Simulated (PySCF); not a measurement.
# One shape, several levels: C6H12O3 (propylene glycol methyl ether acetate (PGMEA))

Wanted: a comparison of 3 runs (B3LYP/def2-SVP, BHLYP/def2-SVP, PBE0/def2-SVP) of C6H12O3 (propylene glycol methyl ether acetate (PGMEA)). The job is set up through a Python script.

The calculation is run with PySCF 2.14.0.

**1. The structure to begin with**

C6H12O3: 21 atoms, total charge 0, spin state singlet. SMILES: `COCC(C)OC(C)=O`. The coordinates come from a PBE0-D4/def2-TZVP relaxation. This is one conformer, not always the lowest.

Some bond lengths: C1–O2 1.400 Å, O2–C3 1.399 Å, C3–C4 1.514 Å, C4–C5 1.509 Å, C4–O6 1.437 Å, O6–C7 1.342 Å, C7–C8 1.498 Å, C7–O9 1.201 Å, C1–H10 1.099 Å, C1–H11 1.090 Å, C1–H12 1.099 Å, C3–H13 1.100 Å, C3–H14 1.102 Å, C4–H15 1.092 Å, C5–H16 1.093 Å, C5–H17 1.090 Å. Some angles: C1–O2–C3 112.5°, O2–C3–C4 108.2°, C3–C4–C5 113.2°, C3–C4–O6 104.7°, C5–C4–O6 110.5°, C4–O6–C7 117.0°, O6–C7–C8 110.8°, O6–C7–O9 124.0°, C8–C7–O9 125.3°, O2–C1–H10 111.5°.

**2. The energy at B3LYP/def2-SVP (run 1)**

Contents of calc.py:

```python
from pyscf import gto, dft

mol = gto.Mole()
mol.atom = '''
C   -1.731170  -2.453470   1.833700
O   -1.292600  -1.858810   0.644060
C   -0.538080  -0.702370   0.870560
C   -0.112060  -0.144300  -0.471040
C    0.788760  -1.076400  -1.244270
O    0.576860   1.076600  -0.156840
C    0.576270   2.034290  -1.096230
C    1.355220   3.228900  -0.637360
O    0.025320   1.932110  -2.158440
H   -2.373140  -1.773390   2.410520
H   -2.305490  -3.340330   1.566020
H   -0.885950  -2.753300   2.468620
H   -1.128830   0.053340   1.409380
H    0.351420  -0.927220   1.480500
H   -0.997260   0.099130  -1.062890
H    1.705990  -1.271800  -0.682690
H    1.046680  -0.644460  -2.211580
H    0.274880  -2.024110  -1.409690
H    0.987950   3.569860   0.331850
H    1.271230   4.023090  -1.374780
H    2.404030   2.952640  -0.509400
'''
mol.verbose = 3
mol.basis = 'def2-svp'
mol.max_memory = 1860
mol.build()

ks = dft.RKS(mol)
ks.xc = 'b3lyp'
ks.grids.level = 5
ks.conv_tol = 1e-10
ks.kernel()
if not ks.converged:
    ks = ks.newton().run(ks.mo_coeff, ks.mo_occ)

e_final = ks.e_tot
print(f'total energy: {e_final:.8f} hartree')
```

Started as:

```
$ OMP_NUM_THREADS=1 python calc.py
```

Log:

```text
converged SCF energy = -461.197116746221
total energy: -461.19711675 hartree
```

It took 4.6 min on 1 thread of Intel Xeon at 2.50GHz (Skylake/Cascade Lake), shared host; peak memory 1.8 GiB.

**3. The energy at BHLYP/def2-SVP (run 2)**

Contents of input.py:

```python
from pyscf import gto, dft

molecule = gto.M(
    atom='''
C     -3.271437    -4.636386     3.465191
O     -2.442660    -3.512642     1.217097
C     -1.016824    -1.327287     1.645120
C     -0.211763    -0.272687    -0.890137
C      1.490540    -2.034101    -2.351330
O      1.090107     2.034479    -0.296385
C      1.088992     3.844251    -2.071574
C      2.560995     6.101737    -1.204436
O      0.047848     3.651159    -4.078860
H     -4.484585    -3.351221     4.555223
H     -4.356745    -6.312309     2.959349
H     -1.674203    -5.202983     4.665016
H     -2.133180     0.100798     2.663342
H      0.664088    -1.752192     2.797740
H     -1.884548     0.187329    -2.008571
H      3.223854    -2.403354    -1.290097
H      1.977939    -1.217853    -4.179281
H      0.519448    -3.825014    -2.663928
H      1.866955     6.746058     0.627106
H      2.402277     7.602538    -2.597958
H      4.542958     5.579681    -0.962626
''',
    unit='bohr',
    max_memory=1860,
    basis='def2-svp',
    verbose=3,
)

mf = dft.RKS(molecule, xc='bhandhlyp')
mf.grids.level = 5
mf.conv_tol = 1e-10
mf.kernel()
if not mf.converged:
    mf = mf.newton().run(mf.mo_coeff, mf.mo_occ)

etot = mf.e_tot
print('Final energy', etot)
```

Started as:

```
$ OMP_NUM_THREADS=1 python input.py
```

Log:

```text
converged SCF energy = -460.929712089424
Final energy -460.92971208942384
```

It took 4.2 min on 1 thread of Intel Xeon at 2.50GHz (Skylake/Cascade Lake), shared host; peak memory 1.8 GiB.

**4. A single-point energy at PBE0/def2-SVP (run 3)**

Contents of input.py:

```python
from pyscf import gto, dft

system = gto.M(
    atom='''
C   -1.731170  -2.453470   1.833700
O   -1.292600  -1.858810   0.644060
C   -0.538080  -0.702370   0.870560
C   -0.112060  -0.144300  -0.471040
C    0.788760  -1.076400  -1.244270
O    0.576860   1.076600  -0.156840
C    0.576270   2.034290  -1.096230
C    1.355220   3.228900  -0.637360
O    0.025320   1.932110  -2.158440
H   -2.373140  -1.773390   2.410520
H   -2.305490  -3.340330   1.566020
H   -0.885950  -2.753300   2.468620
H   -1.128830   0.053340   1.409380
H    0.351420  -0.927220   1.480500
H   -0.997260   0.099130  -1.062890
H    1.705990  -1.271800  -0.682690
H    1.046680  -0.644460  -2.211580
H    0.274880  -2.024110  -1.409690
H    0.987950   3.569860   0.331850
H    1.271230   4.023090  -1.374780
H    2.404030   2.952640  -0.509400
''',
    verbose=3,
    basis='def2-svp',
    max_memory=1860,
    charge=0,
)

mf = dft.RKS(system, xc='pbe0')
mf.grids.level = 5
mf.conv_tol = 1e-10
mf.kernel()
if not mf.converged:
    mf = mf.newton().run(mf.mo_coeff, mf.mo_occ)

e_final = mf.e_tot
print('Final energy', e_final)
```

Started as:

```
$ OMP_NUM_THREADS=1 python input.py
```

Log:

```text
converged SCF energy = -460.675344869721
Final energy -460.6753448697212
```

Wall time 5.1 min (1 thread of Intel Xeon at 2.50GHz (Skylake/Cascade Lake), shared host); peak memory 1.8 GiB.

**5. Overview of the runs**

```tsv
run	level	energy (Eh)	dipole moment (D)	HOMO energy (eV)	LUMO energy (eV)	wall time
1	B3LYP/def2-SVP	-461.197117	2.79	-7.25	0.32	4.6 min
2	BHLYP/def2-SVP	-460.929712	2.99	-9.12	1.83	4.2 min
3	PBE0/def2-SVP	-460.675345	2.85	-7.52	0.57	5.1 min
```

**6. Results**

| quantity | value |
| --- | --- |
| run 3: total energy | -460.67534 Eh |
| run 3: dipole moment | 2.85 D |
| run 3: HOMO energy | -7.52 eV |
| run 3: LUMO energy | 0.57 eV |
| run 3: HOMO–LUMO gap | 8.09 eV |

In words: The dipole moment (its size) runs from 2.79 D (B3LYP/def2-SVP) to 2.99 D (BHLYP/def2-SVP). The HOMO–LUMO gap runs from 7.57 eV (B3LYP/def2-SVP) to 10.95 eV (BHLYP/def2-SVP). Totals of different functionals can't be ranked against each other. All runs together took 14 min, the longest 5.1 min.
